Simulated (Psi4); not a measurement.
# SiClOF2 (SMILES [O][Si](F)(F)Cl): UTPSSh/def2-SVP

Aim: the vertical ionisation energy of SiClOF2 at UTPSSh/def2-SVP, from 2 runs. 

The calculation is run with Psi4 1.11.

5 further runs of the same task are left out: 4 that didn't finish, 1 set aside as unsound or not needed.

## Step 1: The molecule

The species is SiClOF2 (5 atoms), meant as a doublet with charge 0. SMILES: `[O][Si](F)(F)Cl`. The coordinates come from a PBE0-D4/def2-TZVP relaxation.

Bond lengths: O1–Si2 1.641 Å, Si2–F3 1.569 Å, Si2–F4 1.569 Å, Si2–Cl5 2.005 Å. Angles: O1–Si2–F3 112.3°, O1–Si2–F4 112.3°, O1–Si2–Cl5 102.8°, F3–Si2–F4 106.3°, F3–Si2–Cl5 111.7°, F4–Si2–Cl5 111.7°.

## Step 2: The energy at UTPSSh/def2-SVP

clf2osi.xyz

```xyz
5
ClF2OSi
O     -0.173100     0.048700     1.622400
Si     0.071000    -0.092200     0.005600
F     -0.374600    -1.493300    -0.542700
F      1.581700     0.074400    -0.383900
Cl    -1.055100     1.388700    -0.742800
```

calc.py

```python
import psi4

psi4.set_memory(2200000000)
psi4.set_num_threads(1)
psi4.set_output_file('run.log', False)

with open('clf2osi.xyz') as f:
    atoms = ''.join(f.readlines()[2:])
molecule = psi4.geometry('0 2\n' + atoms + 'symmetry c1\nno_reorient\nno_com')

psi4.set_options({
    'reference': 'uks',
    'puream': True,
    'e_convergence': 1e-09,
    'd_convergence': 1e-08,
    'scf_type': 'pk',
    'dft_radial_points': 99,
    'dft_spherical_points': 590,
    'maxiter': 100,
})

E, wfn = psi4.energy('tpssh/def2-SVP', return_wfn=True)
psi4.oeprop(wfn, 'MULLIKEN_CHARGES', 'WIBERG_LOWDIN_INDICES', 'QUADRUPOLE', title='TPSSH')
print(f'total energy {E:.8f} hartree = {E * 27.211386:.5f} eV')
```

On the command line:

```sh
python calc.py
```

run.log, shortened:

```text
[...]
  Running in c1 symmetry.
[...]
  Nuclear repulsion =  309.297036644550076
[...]
  Multiplicity = 2
[...]
  Nalpha       = 29
  Nbeta        = 28
[...]
    Number of basis functions: 78
[...]
   @UKS iter   1: -1023.79807333093333    1.08793e-01   1.21669e-02 DIIS/ADIIS
[...]
   @UKS iter  16: -1024.29279033030571   -3.41061e-12   7.79013e-09 DIIS
[...]
   @S^2 Observed:                7.527214934E-01
[...]
    Orbital Energies [Eh]
    ---------------------
    Alpha Occupied:
       1A   -101.395329     2A    -66.122194     3A    -24.637723
       4A    -24.637655     5A    -19.148801     6A     -9.423767
       7A     -7.176740     8A     -7.171048     9A     -7.169454
      10A     -5.352008    11A     -3.704825    12A     -3.704307
      13A     -3.703053    14A     -1.196240    15A     -1.174098
      16A     -0.993961    17A     -0.852980    18A     -0.564776
      19A     -0.504428    20A     -0.494049    21A     -0.475613
      22A     -0.447222    23A     -0.440800    24A     -0.427563
      25A     -0.417288    26A     -0.401328    27A     -0.365696
      28A     -0.355789    29A     -0.347682
    Alpha Virtual:
[...]
  @UKS Final Energy: -1024.29279033030571
   => Energetics <=
    Nuclear Repulsion Energy =            309.2970366445500758
    One-Electron Energy =               -2033.6128992789626864
    Two-Electron Energy =                 771.2241985450417587
    DFT Exchange-Correlation Energy =     -71.2011262409349541
    Empirical Dispersion Energy =           0.0000000000000000
    VV10 Nonlocal Energy =                  0.0000000000000000
    Total Energy =                      -1024.2927903303057064
[...]
 Multipole Moments:
 ------------------------------------------------------------------------------------
     Multipole            Electronic (a.u.)      Nuclear  (a.u.)        Total (a.u.)
 ------------------------------------------------------------------------------------
 L = 1.  Multiply by 2.5417464519 to convert [e a0] to [Debye]
 Dipole X            :         14.0271297          -14.1041599           -0.0770302
 Dipole Y            :        -18.6568590           18.7774526            0.1205936
 Dipole Z            :         14.7098205          -14.9465998           -0.2367793
 Magnitude           :                                                    0.2766603
 L = 2.  Multiply by 1.3450342976 to convert [e a0^2] to [Debye ang]
 Quadrupole XX       :       -183.3136646          153.6064807          -29.7071839
 Quadrupole XY       :         66.9410742          -67.7579694           -0.8168952
[...]
  Mulliken Charges: (a.u.)
   Center  Symbol    Alpha    Beta     Spin     Total
       1     O     4.58929  3.66786  0.92143 -0.25716
       2    SI     6.48468  6.50496 -0.02028  1.01036
       3     F     4.64409  4.63946  0.00464 -0.28355
       4     F     4.64404  4.63940  0.00464 -0.28343
       5    CL     8.63789  8.54832  0.08957 -0.18621
   Total alpha = 29.00000, Total beta = 28.00000, Total charge =  0.00000
  Wiberg Bond Indices using Orthogonal Lowdin Orbitals:
  Total Bond Index:
[...]
```

On the terminal:

```text
total energy -1024.29279033 hartree = -27872.42649 eV
```

It took 48 s on 1 thread of AMD EPYC 7R43 (Zen 3), shared host; peak memory 1.4 GiB.

## Step 3: The singlet cation, same level

input.dat

```
memory 2.2 GB

molecule m {
  1 1
  O     -0.173100     0.048700     1.622400
  Si     0.071000    -0.092200     0.005600
  F     -0.374600    -1.493300    -0.542700
  F      1.581700     0.074400    -0.383900
  Cl    -1.055100     1.388700    -0.742800
  symmetry c1
}

set puream true
set e_convergence 1e-09
set d_convergence 1e-08
set scf_type pk
set dft_radial_points 99
set dft_spherical_points 590

energy('tpssh/def2-SVP')
```

On the command line:

```sh
psi4 -n 1 input.dat output.dat
```

output.dat, shortened:

```text
[...]
  Running in c1 symmetry.
[...]
  Nuclear repulsion =  309.297036644550076
[...]
  Multiplicity = 1
[...]
  Nalpha       = 28
  Nbeta        = 28
[...]
    Number of basis functions: 78
[...]
   @RKS iter   1: -1023.08126360345318    8.25603e-01   1.32045e-02 ADIIS/DIIS
[...]
   @RKS iter  27: -1023.79377051309393   -2.38742e-12   3.14928e-09 DIIS
[...]
    Orbital Energies [Eh]
    ---------------------
    Doubly Occupied:
       1A   -101.728000     2A    -66.381009     3A    -24.872295
       4A    -24.872244     5A    -19.470433     6A     -9.753281
       7A     -7.507997     8A     -7.502039     9A     -7.495742
      10A     -5.610846    11A     -3.964027    12A     -3.962461
      13A     -3.962285    14A     -1.425290    15A     -1.402388
      16A     -1.264297    17A     -1.152696    18A     -0.808066
      19A     -0.742644    20A     -0.732538    21A     -0.722294
      22A     -0.679530    23A     -0.670930    24A     -0.662950
      25A     -0.662517    26A     -0.660266    27A     -0.632208
      28A     -0.624460
[...]
  @RKS Final Energy: -1023.79377051309393
   => Energetics <=
    Nuclear Repulsion Energy =            309.2970366445500758
    One-Electron Energy =               -2018.0886955014532305
    Two-Electron Energy =                 755.7703643980049719
    DFT Exchange-Correlation Energy =     -70.7724760541956499
    Empirical Dispersion Energy =           0.0000000000000000
    VV10 Nonlocal Energy =                  0.0000000000000000
    Total Energy =                      -1023.7937705130939321
[...]
 Multipole Moments:
 ------------------------------------------------------------------------------------
     Multipole            Electronic (a.u.)      Nuclear  (a.u.)        Total (a.u.)
 ------------------------------------------------------------------------------------
 L = 1.  Multiply by 2.5417464519 to convert [e a0] to [Debye]
 Dipole X            :         -0.1504369           -0.5221094           -0.6725463
 Dipole Y            :          0.3028649            0.5355367            0.8384017
 Dipole Z            :         -1.1367896            1.1473129            0.0105233
 Magnitude           :                                                    1.0748705
[...]
```

Wall time 43 s (1 thread of AMD EPYC 7R43 (Zen 3), shared host); peak memory 1.5 GiB.

## Step 4: Outcome

At UTPSSh/def2-SVP:

```
                                           quantity           value
                      doublet SiClOF2: total energy  -1024.29279 Eh
                     doublet SiClOF2: dipole moment          0.70 D
doublet SiClOF2: HOMO energy (highest over α and β)        -9.03 eV
 doublet SiClOF2: LUMO energy (lowest over α and β)        -6.33 eV
                              doublet SiClOF2: ⟨S²⟩           0.753
                       singlet cation: total energy  -1023.79377 Eh
                        singlet cation: HOMO energy       -16.99 eV
                        singlet cation: LUMO energy       -16.34 eV
                      singlet cation: HOMO–LUMO gap         0.66 eV
 vertical ionisation energy (to the singlet cation)       13.579 eV
```

**Reading.** The vertical ionisation energy comes to 13.58 eV (1310 kJ/mol). Only the singlet of the ionised species was computed; a triplet could lie lower. Mulliken charges (doublet SiClOF2) run from -0.28 on F3 to +1.01 on Si2; they depend strongly on the basis.
